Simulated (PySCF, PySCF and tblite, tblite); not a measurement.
**C₆H₉N: a scan of pyramidal angle**

How do energy and shieldings of C₆H₉N (`C=CC1=CN(C)C1`) change along pyramidal angle?

Programs: PySCF 2.14.0 with density-fitted response routines of our own, and tblite 0.8.0. All values are computed, except where a source is named. Atoms count from 0 throughout.

### 1 The starting structure

16 atoms, charge 0, multiplicity 1; geometry from: force field or distance geometry start.

Bonds of the start (Å): C0–C1 1.34, C0–H7 1.09, C0–H8 1.08, C1–C2 1.53, C1–H9 1.09, C2–C3 1.35, C2–C6 1.51, C3–H10 1.10, C3–N4 1.31, C5–H11 1.09, C5–H12 1.08, C5–H13 1.09, C6–H14 1.09, C6–H15 1.10, N4–C5 1.46, N4–C6 1.45.

### 2 GFN2-xTB relaxation, start minimum

The job: settings as JSON, then the geometry in Å.

```
{"job": {"xc": "GFN2-xTB", "basis": "xTB", "kind": "relax"}, "charge": 0, "multiplicity": 1}
C      2.963100     0.187200    -0.811400
C      2.044500    -0.705800    -0.425900
C      0.610000    -0.339100    -0.044200
C     -0.497700    -1.015600     0.331200
N     -1.248200     0.043200     0.519000
C     -2.615100     0.125500     0.025300
C     -0.228700     0.918700    -0.025600
H      2.720800     1.249400    -0.887200
H      3.970300    -0.119400    -1.058100
H      2.315100    -1.761000    -0.337000
H     -0.670700    -2.094300     0.476400
H     -3.027600     1.114300     0.241400
H     -2.670800    -0.045700    -1.042700
H     -3.235500    -0.615500     0.529400
H     -0.491000     1.368400    -0.987300
H      0.054100     1.698600     0.700600
```

Run with:

```bash
$ OMP_NUM_THREADS=1 python ens_run.py task.json out
```

The driver reads the study from task.json and runs its stages one after another.

What it wrote:

```text
step      E/eV     max force
  0    -551.30964    4.800
  1    -551.57939    2.772
  2    -551.68438    0.987
  3    -551.71153    0.514
  4    -551.72693    0.388
  5    -551.73671    0.202
  6    -551.74179    0.205
  7    -551.74815    0.221
  8    -551.75110    0.141
  9    -551.75264    0.085
 10    -551.75349    0.070
 11    -551.75417    0.080
 12    -551.75472    0.076
 13    -551.75526    0.063
 14    -551.75578    0.062
 15    -551.75633    0.069
 16    -551.75701    0.069
 17    -551.75795    0.092
 18    -551.75905    0.098
 19    -551.75991    0.067
 20    -551.76041    0.055
 21    -551.76073    0.051
 22    -551.76104    0.047
 23    -551.76137    0.038
 24    -551.76164    0.041
 25    -551.76191    0.054
 26    -551.76222    0.061
 27    -551.76260    0.049
 28    -551.76294    0.039
 29    -551.76318    0.035
 30    -551.76341    0.044
 31    -551.76371    0.049
 32    -551.76405    0.043
 33    -551.76432    0.034
 34    -551.76449    0.035
 35    -551.76460    0.027
 36    -551.76470    0.026
 37    -551.76476    0.018
 38    -551.76479    0.015
 39    -551.76482    0.017
 40    -551.76487    0.024
 41    -551.76492    0.024
 42    -551.76496    0.016
 43    -551.76499    0.013
 44    -551.76500    0.011
 45    -551.76503    0.014
 46    -551.76505    0.017
 47    -551.76508    0.016
 48    -551.76510    0.016
 49    -551.76513    0.013
 50    -551.76516    0.014
 51    -551.76518    0.017
 52    -551.76520    0.015
 53    -551.76522    0.010
 54    -551.76524    0.012
 55    -551.76527    0.012
 56    -551.76529    0.013
 57    -551.76531    0.014
 58    -551.76533    0.014
 59    -551.76535    0.011
 60    -551.76537    0.009
 61    -551.76538    0.009
 62    -551.76539    0.010
 63    -551.76541    0.015
 64    -551.76544    0.014
 65    -551.76545    0.008
 66    -551.76546    0.004
 67    -551.76546    0.004
 68    -551.76546    0.003
 69    -551.76546    0.002
```

The energy fell by 0.456 eV, and the atoms moved 0.10 Å (root mean square).

### 3 Relaxed scan, pyramidal angle

The job: settings as JSON, then the geometry in Å.

```
{"job": {"xc": "GFN2-xTB", "basis": "xTB", "coordinate": [["t", [6, 3, 5, 4], 0.3333333333333333], ["t", [3, 5, 6, 4], 0.3333333333333333], ["t", [5, 6, 3, 4], 0.3333333333333333]], "kind": "drive"}, "charge": 0, "multiplicity": 1}
C      2.916349     0.223885    -0.762376
C      2.014559    -0.686624    -0.391165
C      0.646226    -0.401168    -0.126288
C     -0.451521    -1.084588     0.281576
N     -1.257243     0.038332     0.459197
C     -2.630316     0.151292     0.055257
C     -0.174323     0.873937    -0.093710
H      2.652268     1.262274    -0.872416
H      3.939749    -0.038895    -0.963415
H      2.298903    -1.726719    -0.287432
H     -0.715385    -2.103372     0.496941
H     -3.016758     1.118374     0.378861
H     -2.765902     0.064607    -1.032211
H     -3.204717    -0.637588     0.540290
H     -0.409807     1.297977    -1.069745
H      0.150321     1.657220     0.590628
```

What it wrote:

```text
point  coordinate     E/eV
  0    -30.600     -551.76542
  1    -22.000     -551.74235
  2    -11.200     -551.69801
  3     -0.000     -551.67629
  4     11.200     -551.69804
  5     21.900     -551.74198
  6     30.600     -551.76506
  7     38.100     -551.72656
```

The highest point is number 3, 2.1 kcal/mol above the first.

### 4 Relaxed scan, pyramidal angle

job is that of step 3.

What it wrote:

```text
point  coordinate     E/eV
  0    -38.100     -551.72671
```

### 5 Shieldings, coordinate held at 38.1: PBE0/pcSseg-1

The job: settings as JSON, then the geometry in Å.

```
{"job": {"kind": "nmr", "xc": "PBE0", "basis": "pcSseg-1", "every": 1, "pop": false}, "charge": 0, "multiplicity": 1}
C      2.911139     0.299677    -0.503984
C      2.009116    -0.621004    -0.164061
C      0.598542    -0.426347    -0.240676
C     -0.513786    -1.159686    -0.022270
N     -1.426520    -0.215780    -0.537168
C     -2.527862     0.203236     0.300943
C     -0.278978     0.719693    -0.689435
H      2.614551     1.263999    -0.881477
H      3.968035     0.118167    -0.419561
H      2.325437    -1.585857     0.213367
H     -0.753550    -2.145046     0.332926
H     -2.195521     0.590074     1.273018
H     -3.093859     0.980195    -0.214068
H     -3.182027    -0.651781     0.471483
H     -0.157020     1.069793    -1.714209
H     -0.319671     1.566369    -0.004687
```

What it wrote:

```text
coarse grid: 13160 points
cycle   1  E = -288.2546991769  dE =  1.058e+00  |g| = 3.634e-01  |ddm| = 3.630e+00
cycle   2  E = -288.2473425717  dE =  7.357e-03  |g| = 4.066e-01  |ddm| = 8.180e-01
cycle   3  E = -288.2892194619  dE = -4.188e-02  |g| = 1.189e-01  |ddm| = 4.912e-01
cycle   4  E = -288.2927221984  dE = -3.503e-03  |g| = 3.654e-02  |ddm| = 1.557e-01
cycle   5  E = -288.2930304046  dE = -3.082e-04  |g| = 1.010e-02  |ddm| = 4.253e-02
cycle   6  E = -288.2930486353  dE = -1.823e-05  |g| = 3.701e-03  |ddm| = 9.622e-03
cycle   7  E = -288.2930514579  dE = -2.823e-06  |g| = 3.931e-04  |ddm| = 3.106e-03
final grid: 126592 points
cycle   8  E = -288.3339538340  dE = -3.414e-05  |g| = 7.582e-03  |ddm| = 3.715e-02
cycle   9  E = -288.3339537577  dE =  7.627e-08  |g| = 7.685e-03  |ddm| = 1.602e-02
cycle  10  E = -288.3339690792  dE = -1.532e-05  |g| = 6.944e-04  |ddm| = 8.158e-03
cycle  11  E = -288.3339691805  dE = -1.013e-07  |g| = 2.742e-04  |ddm| = 9.010e-04
cycle  12  E = -288.3339691976  dE = -1.703e-08  |g| = 9.553e-05  |ddm| = 3.198e-04
cycle  13  E = -288.3339691997  dE = -2.106e-09  |g| = 2.543e-05  |ddm| = 1.087e-04
cycle  14  E = -288.3339691998  dE = -1.465e-10  |g| = 8.325e-06  |ddm| = 3.105e-05
converged SCF energy = -288.3339691998

GIAO shielding tensors (ppm)
atom      isotropic    diamagn.    paramagn.     s11        s22        s33       span
  0 C       74.206     255.193    -180.986    -29.776     83.643    168.752    198.528
  1 C       51.281     251.771    -200.490    -63.316     53.778    163.381    226.697
  2 C       55.776     258.522    -202.746    -38.403     57.069    148.662    187.064
  3 C       32.565     254.171    -221.606    -36.630     22.837    111.488    148.118
  4 N      173.844     326.958    -153.114    110.767    187.625    223.139    112.372
  5 C      143.669     245.692    -102.023    115.529    132.224    183.254     67.725
  6 C      124.143     250.267    -126.125    100.875    113.018    158.535     57.660
  7 H       26.654      32.602      -5.947     24.004     25.290     30.669      6.665
  8 H       26.786      28.032      -1.246     24.673     25.730     29.955      5.282
  9 H       25.181      30.244      -5.064     23.719     24.166     27.657      3.938
 10 H       25.269      34.215      -8.946     23.751     25.237     26.817      3.067
 11 H       29.632      30.022      -0.391     26.221     27.752     34.922      8.701
 12 H       28.978      28.579       0.399     25.185     26.616     35.133      9.948
 13 H       28.875      28.676       0.199     25.069     26.738     34.820      9.751
 14 H       27.420      30.838      -3.418     23.918     26.777     31.565      7.647
 15 H       28.553      32.528      -3.976     25.987     28.430     31.241      5.254
```

It took 24 s on 1 thread of Arm Neoverse V1, shared host; peak memory 0.73 GiB.

In short: HOMO -5.61 eV, LUMO -0.58 eV; dipole 1.24 D.

Orbitals, density, ELF and potential are computed afterwards from the orbital file.

Frontier orbitals at PBE0/pcSseg-1, with the share of their density that lies nearest to each atom:

```csv
orbital,energy (eV),lies on
HOMO,-5.61,N4 28 %; C2 21 %; C0 17 %
LUMO,-0.58,"C0, C3 about 22 % each; C1 14 %; C2 11 %"
```

ELF in a plane through or near 10 of the atoms.

Values, 10 rows by 14 columns:
```
0.00 0.00 0.00 0.00 0.00 0.00 0.00 0.00 0.00 0.00 0.00 0.00 0.00 0.00
0.00 0.00 0.00 0.00 0.00 0.00 0.00 0.01 0.01 0.00 0.00 0.00 0.00 0.00
0.00 0.00 0.00 0.01 0.83 0.48 0.00 0.97 0.99 0.03 0.00 0.00 0.00 0.00
0.00 0.00 0.00 0.02 0.99 0.89 0.10 0.74 0.87 0.01 0.95 0.61 0.00 0.00
0.00 0.00 0.44 0.21 0.60 0.28 0.28 0.47 0.81 0.27 1.00 0.97 0.00 0.00
0.00 0.02 0.97 0.93 0.37 0.34 0.72 0.51 0.72 0.63 0.73 0.12 0.00 0.00
0.00 0.00 0.08 0.36 1.00 0.33 0.26 0.43 0.32 0.39 1.00 0.89 0.00 0.00
0.00 0.00 0.00 0.19 0.97 0.09 0.04 0.21 0.08 0.01 0.55 0.03 0.00 0.00
0.00 0.00 0.00 0.00 0.00 0.00 0.00 0.00 0.00 0.00 0.00 0.00 0.00 0.00
0.00 0.00 0.00 0.00 0.00 0.00 0.00 0.00 0.00 0.00 0.00 0.00 0.00 0.00
```
The map spans 13.1 Å across and 9.6 Å up, centred on the molecule. Atoms in the plane (x, y in Å): C0 (-2.9, -0.3), C1 (-2.0, 0.6), C2 (-0.6, 0.4), C3 (0.5, 1.1), C6 (0.2, -0.9), H7 (-2.7, -1.4), H9 (-2.3, 1.7), H10 (0.8, 2.2), H12 (3.1, -1.0), H13 (3.2, 0.8).

log10 of the density (e/Å³) in the same plane.

Values, 10 rows by 14 columns:
```
-4.0 -4.0 -4.0 -4.0 -4.0 -4.0 -4.0 -4.0 -4.0 -4.0 -4.0 -4.0 -4.0 -4.0
-4.0 -4.0 -4.0 -4.0 -3.6 -3.6 -3.6 -2.8 -2.8 -3.7 -4.0 -4.0 -4.0 -4.0
-4.0 -4.0 -4.0 -2.9 -1.7 -1.8 -2.2 -0.9 -0.9 -2.4 -3.3 -3.7 -4.0 -4.0
-4.0 -4.0 -3.2 -2.0 -0.2 -0.3 -1.0  0.1 -0.2 -1.7 -1.3 -2.0 -3.6 -4.0
-4.0 -3.2 -1.8 -1.1  0.0  0.4  0.2  0.4  0.1 -0.5  0.2 -1.1 -3.1 -4.0
-4.0 -2.7 -1.1  0.0  0.3 -0.3  0.1  0.0  0.3  0.2 -0.1 -1.4 -3.1 -4.0
-4.0 -3.3 -2.1 -0.8  0.2 -1.1 -0.7  0.3 -0.6 -0.8 -0.1 -1.4 -3.3 -4.0
-4.0 -4.0 -3.3 -2.1 -1.4 -2.0 -1.8 -1.2 -1.7 -2.3 -2.0 -2.7 -4.0 -4.0
-4.0 -4.0 -4.0 -3.7 -3.4 -3.6 -3.2 -2.9 -3.2 -3.9 -3.9 -4.0 -4.0 -4.0
-4.0 -4.0 -4.0 -4.0 -4.0 -4.0 -4.0 -4.0 -4.0 -4.0 -4.0 -4.0 -4.0 -4.0
```
The map spans 13.1 Å across and 9.6 Å up, centred on the molecule. Atoms in the plane (x, y in Å): C0 (-2.9, -0.3), C1 (-2.0, 0.6), C2 (-0.6, 0.4), C3 (0.5, 1.1), C6 (0.2, -0.9), H7 (-2.7, -1.4), H9 (-2.3, 1.7), H10 (0.8, 2.2), H12 (3.1, -1.0), H13 (3.2, 0.8).

On the surface of density 0.002 e/bohr³ the electrostatic potential runs from -1.39 V near N4 to 0.91 V near H10.

### 6 Shieldings, coordinate held at -0: PBE0/pcSseg-1

The job: settings as JSON, then the geometry in Å.

```
{"job": {"kind": "nmr", "xc": "PBE0", "basis": "pcSseg-1", "every": 1, "pop": false}, "charge": 0, "multiplicity": 1}
C      2.984334     0.244896    -0.639927
C      2.062493    -0.671323    -0.328790
C      0.676530    -0.412317    -0.189438
C     -0.446726    -1.109832     0.143085
N     -1.299171    -0.044513     0.015715
C     -2.694158     0.174458     0.171142
C     -0.192154     0.827777    -0.359404
H      2.718123     1.274766    -0.808547
H      4.025327    -0.008235    -0.732030
H      2.357249    -1.700429    -0.160706
H     -0.705587    -2.113840     0.424873
H     -2.883034     1.028684     0.830577
H     -3.185927     0.370926    -0.791066
H     -3.144951    -0.712842     0.614696
H     -0.268043     1.219886    -1.373831
H     -0.015839     1.639059     0.347064
```

What it wrote:

```text
coarse grid: 13160 points
cycle   1  E = -288.2322125528  dE =  1.148e+00  |g| = 4.207e-01  |ddm| = 3.636e+00
cycle   2  E = -288.1703434600  dE =  6.187e-02  |g| = 6.371e-01  |ddm| = 1.161e+00
cycle   3  E = -288.2804293792  dE = -1.101e-01  |g| = 1.587e-01  |ddm| = 8.081e-01
cycle   4  E = -288.2867338430  dE = -6.304e-03  |g| = 3.419e-02  |ddm| = 1.914e-01
cycle   5  E = -288.2869633866  dE = -2.295e-04  |g| = 1.505e-02  |ddm| = 4.036e-02
cycle   6  E = -288.2870117899  dE = -4.840e-05  |g| = 2.474e-03  |ddm| = 1.189e-02
cycle   7  E = -288.2870130442  dE = -1.254e-06  |g| = 6.629e-04  |ddm| = 2.271e-03
final grid: 126592 points
cycle   8  E = -288.3280144255  dE = -3.548e-05  |g| = 7.443e-03  |ddm| = 3.754e-02
cycle   9  E = -288.3280138071  dE =  6.184e-07  |g| = 7.743e-03  |ddm| = 1.490e-02
cycle  10  E = -288.3280289568  dE = -1.515e-05  |g| = 1.170e-03  |ddm| = 7.806e-03
cycle  11  E = -288.3280292459  dE = -2.891e-07  |g| = 2.832e-04  |ddm| = 1.184e-03
cycle  12  E = -288.3280292608  dE = -1.496e-08  |g| = 1.402e-04  |ddm| = 3.825e-04
cycle  13  E = -288.3280292658  dE = -4.929e-09  |g| = 1.817e-05  |ddm| = 1.473e-04
cycle  14  E = -288.3280292658  dE = -7.162e-11  |g| = 7.628e-06  |ddm| = 2.576e-05
converged SCF energy = -288.3280292658

GIAO shielding tensors (ppm)
atom      isotropic    diamagn.    paramagn.     s11        s22        s33       span
  0 C       85.391     254.916    -169.525    -12.587    100.873    167.888    180.476
  1 C       52.784     250.777    -197.993    -61.589     55.833    164.108    225.697
  2 C       66.625     260.037    -193.412    -11.201     63.497    147.579    158.780
  3 C       40.462     252.196    -211.734    -24.376     38.565    107.197    131.573
  4 N      175.095     333.428    -158.333    101.874    193.750    229.660    127.786
  5 C      151.080     241.935     -90.855    127.308    138.294    187.638     60.330
  6 C      128.561     249.206    -120.645    111.473    117.270    156.939     45.465
  7 H       27.058      32.818      -5.760     24.903     25.251     31.021      6.118
  8 H       27.281      28.121      -0.840     25.150     25.945     30.747      5.597
  9 H       25.319      30.057      -4.737     24.004     24.211     27.743      3.739
 10 H       25.378      33.640      -8.263     23.979     25.064     27.090      3.111
 11 H       28.456      28.083       0.373     23.559     26.894     34.915     11.355
 12 H       28.334      27.513       0.821     23.296     26.504     35.201     11.905
 13 H       28.601      28.106       0.495     25.041     26.633     34.130      9.089
 14 H       27.715      31.450      -3.735     24.707     27.240     31.197      6.489
 15 H       27.726      31.841      -4.115     24.690     27.212     31.276      6.586
```

It took 17 s on 1 thread of Arm Neoverse V1, shared host; peak memory 0.76 GiB.

This run: HOMO -4.81 eV, LUMO -0.13 eV; dipole 2.70 D.

### 7 Shieldings, coordinate held at -38.1: PBE0/pcSseg-1

The job: settings as JSON, then the geometry in Å.

```
{"job": {"kind": "nmr", "xc": "PBE0", "basis": "pcSseg-1", "every": 1, "pop": false}, "charge": 0, "multiplicity": 1}
C      2.870518     0.219014    -0.806508
C      1.973249    -0.690387    -0.426076
C      0.623284    -0.386826    -0.080984
C     -0.457266    -1.058746     0.370463
N     -1.259321     0.076963     0.607401
C     -2.568877     0.134132    -0.003135
C     -0.175893     0.893879    -0.004235
H      2.620624     1.265457    -0.860629
H      3.877823    -0.051353    -1.070054
H      2.241417    -1.738744    -0.376415
H     -0.718324    -2.077117     0.592737
H     -3.024435     1.100031     0.217565
H     -2.533833    -0.002348    -1.091650
H     -3.189539    -0.651881     0.426914
H     -0.452409     1.324536    -0.966272
H      0.191254     1.671723     0.665032
```

What it wrote:

```text
coarse grid: 13160 points
cycle   1  E = -288.2540987871  dE =  1.058e+00  |g| = 3.636e-01  |ddm| = 3.630e+00
cycle   2  E = -288.2466976262  dE =  7.401e-03  |g| = 4.070e-01  |ddm| = 8.183e-01
cycle   3  E = -288.2886507331  dE = -4.195e-02  |g| = 1.189e-01  |ddm| = 4.918e-01
cycle   4  E = -288.2921577948  dE = -3.507e-03  |g| = 3.652e-02  |ddm| = 1.557e-01
cycle   5  E = -288.2924654948  dE = -3.077e-04  |g| = 1.012e-02  |ddm| = 4.250e-02
cycle   6  E = -288.2924837701  dE = -1.828e-05  |g| = 3.700e-03  |ddm| = 9.621e-03
cycle   7  E = -288.2924865895  dE = -2.819e-06  |g| = 3.939e-04  |ddm| = 3.105e-03
final grid: 126592 points
cycle   8  E = -288.3339686630  dE = -3.624e-05  |g| = 7.694e-03  |ddm| = 3.648e-02
cycle   9  E = -288.3339685041  dE =  1.589e-07  |g| = 7.825e-03  |ddm| = 1.608e-02
cycle  10  E = -288.3339843884  dE = -1.588e-05  |g| = 7.135e-04  |ddm| = 8.327e-03
cycle  11  E = -288.3339844939  dE = -1.055e-07  |g| = 2.530e-04  |ddm| = 8.514e-04
cycle  12  E = -288.3339845071  dE = -1.321e-08  |g| = 9.944e-05  |ddm| = 2.932e-04
cycle  13  E = -288.3339845094  dE = -2.295e-09  |g| = 2.797e-05  |ddm| = 1.165e-04
cycle  14  E = -288.3339845096  dE = -1.866e-10  |g| = 8.169e-06  |ddm| = 3.501e-05
converged SCF energy = -288.3339845096

GIAO shielding tensors (ppm)
atom      isotropic    diamagn.    paramagn.     s11        s22        s33       span
  0 C       74.193     255.191    -180.997    -29.792     83.632    168.741    198.533
  1 C       51.287     251.845    -200.557    -63.281     53.728    163.414    226.695
  2 C       55.784     259.131    -203.347    -38.382     57.076    148.659    187.041
  3 C       32.601     253.401    -220.799    -36.573     22.832    111.545    148.119
  4 N      173.893     326.011    -152.118    110.752    187.556    223.371    112.619
  5 C      143.688     245.317    -101.629    115.567    132.214    183.282     67.714
  6 C      124.141     249.983    -125.842    100.926    112.985    158.512     57.585
  7 H       26.654      32.654      -6.001     24.004     25.287     30.670      6.666
  8 H       26.784      27.949      -1.166     24.673     25.729     29.950      5.277
  9 H       25.181      30.193      -5.012     23.722     24.168     27.651      3.929
 10 H       25.267      34.017      -8.749     23.747     25.234     26.821      3.074
 11 H       28.982      28.592       0.389     25.192     26.619     35.133      9.941
 12 H       29.634      29.607       0.027     26.226     27.749     34.928      8.702
 13 H       28.875      28.579       0.296     25.064     26.738     34.824      9.760
 14 H       28.551      32.346      -3.796     25.985     28.432     31.236      5.251
 15 H       27.421      31.169      -3.748     23.917     26.780     31.567      7.650
```

Wall time 16 s (1 thread of Arm Neoverse V1, shared host); peak memory 0.76 GiB.

In short: HOMO -5.61 eV, LUMO -0.58 eV; dipole 1.24 D.

### 8 Shieldings, coordinate held at 21.9: PBE0/pcSseg-1

The job: settings as JSON, then the geometry in Å.

```
{"job": {"kind": "nmr", "xc": "PBE0", "basis": "pcSseg-1", "every": 1, "pop": false}, "charge": 0, "multiplicity": 1}
C      2.966677     0.263806    -0.612312
C      2.060291    -0.642860    -0.238888
C      0.661261    -0.408486    -0.177792
C     -0.460032    -1.121556     0.111908
N     -1.346171    -0.130102    -0.260685
C     -2.651322     0.185951     0.224555
C     -0.225160     0.779311    -0.517530
H      2.677067     1.256332    -0.914085
H      4.018308     0.039598    -0.631088
H      2.375254    -1.635953     0.058448
H     -0.707610    -2.108923     0.454778
H     -2.632748     0.728530     1.181056
H     -3.172106     0.801947    -0.510992
H     -3.207159    -0.740613     0.364024
H     -0.192512     1.143642    -1.543922
H     -0.171800     1.613429     0.182199
```

What it wrote:

```text
coarse grid: 13160 points
cycle   1  E = -288.2438930573  dE =  1.117e+00  |g| = 3.960e-01  |ddm| = 3.632e+00
cycle   2  E = -288.2080234915  dE =  3.587e-02  |g| = 5.406e-01  |ddm| = 1.025e+00
cycle   3  E = -288.2852597336  dE = -7.724e-02  |g| = 1.505e-01  |ddm| = 6.944e-01
cycle   4  E = -288.2910032573  dE = -5.744e-03  |g| = 3.355e-02  |ddm| = 1.833e-01
cycle   5  E = -288.2912281310  dE = -2.249e-04  |g| = 1.376e-02  |ddm| = 3.883e-02
cycle   6  E = -288.2912671282  dE = -3.900e-05  |g| = 2.844e-03  |ddm| = 1.122e-02
cycle   7  E = -288.2912687823  dE = -1.654e-06  |g| = 5.315e-04  |ddm| = 2.623e-03
final grid: 126592 points
cycle   8  E = -288.3318098600  dE = -3.497e-05  |g| = 7.428e-03  |ddm| = 3.605e-02
cycle   9  E = -288.3318097094  dE =  1.507e-07  |g| = 7.563e-03  |ddm| = 1.550e-02
cycle  10  E = -288.3318245007  dE = -1.479e-05  |g| = 9.111e-04  |ddm| = 7.967e-03
cycle  11  E = -288.3318246759  dE = -1.752e-07  |g| = 2.650e-04  |ddm| = 9.873e-04
cycle  12  E = -288.3318246892  dE = -1.331e-08  |g| = 1.257e-04  |ddm| = 3.446e-04
cycle  13  E = -288.3318246931  dE = -3.925e-09  |g| = 1.983e-05  |ddm| = 1.350e-04
cycle  14  E = -288.3318246932  dE = -8.765e-11  |g| = 7.905e-06  |ddm| = 2.642e-05
converged SCF energy = -288.3318246932

GIAO shielding tensors (ppm)
atom      isotropic    diamagn.    paramagn.     s11        s22        s33       span
  0 C       81.378     254.992    -173.614    -18.688     94.667    168.154    186.842
  1 C       52.192     251.064    -198.872    -62.211     54.850    163.937    226.147
  2 C       62.905     259.606    -196.702    -20.880     61.681    147.912    168.791
  3 C       38.346     253.017    -214.671    -27.611     32.826    109.822    137.432
  4 N      173.233     330.351    -157.118    100.614    194.398    224.686    124.071
  5 C      149.412     243.477     -94.066    125.874    136.009    186.352     60.478
  6 C      127.628     249.553    -121.926    110.524    114.880    157.480     46.956
  7 H       26.917      32.738      -5.822     24.578     25.279     30.893      6.316
  8 H       27.106      28.075      -0.969     24.983     25.878     30.457      5.474
  9 H       25.272      30.118      -4.846     23.892     24.208     27.716      3.824
 10 H       25.334      33.846      -8.511     23.859     25.158     26.985      3.126
 11 H       28.810      28.769       0.041     24.363     26.774     35.293     10.930
 12 H       28.713      28.028       0.685     24.312     26.901     34.927     10.615
 13 H       28.690      28.238       0.452     24.868     26.755     34.448      9.580
 14 H       27.610      31.200      -3.589     24.122     26.977     31.732      7.610
 15 H       28.053      32.140      -4.086     25.523     27.728     30.908      5.385
```

Wall time 16 s (1 thread of Arm Neoverse V1, shared host); peak memory 0.74 GiB.

This run: HOMO -5.05 eV, LUMO -0.31 eV; dipole 2.13 D.

(Part 1 of 4 ends here.)
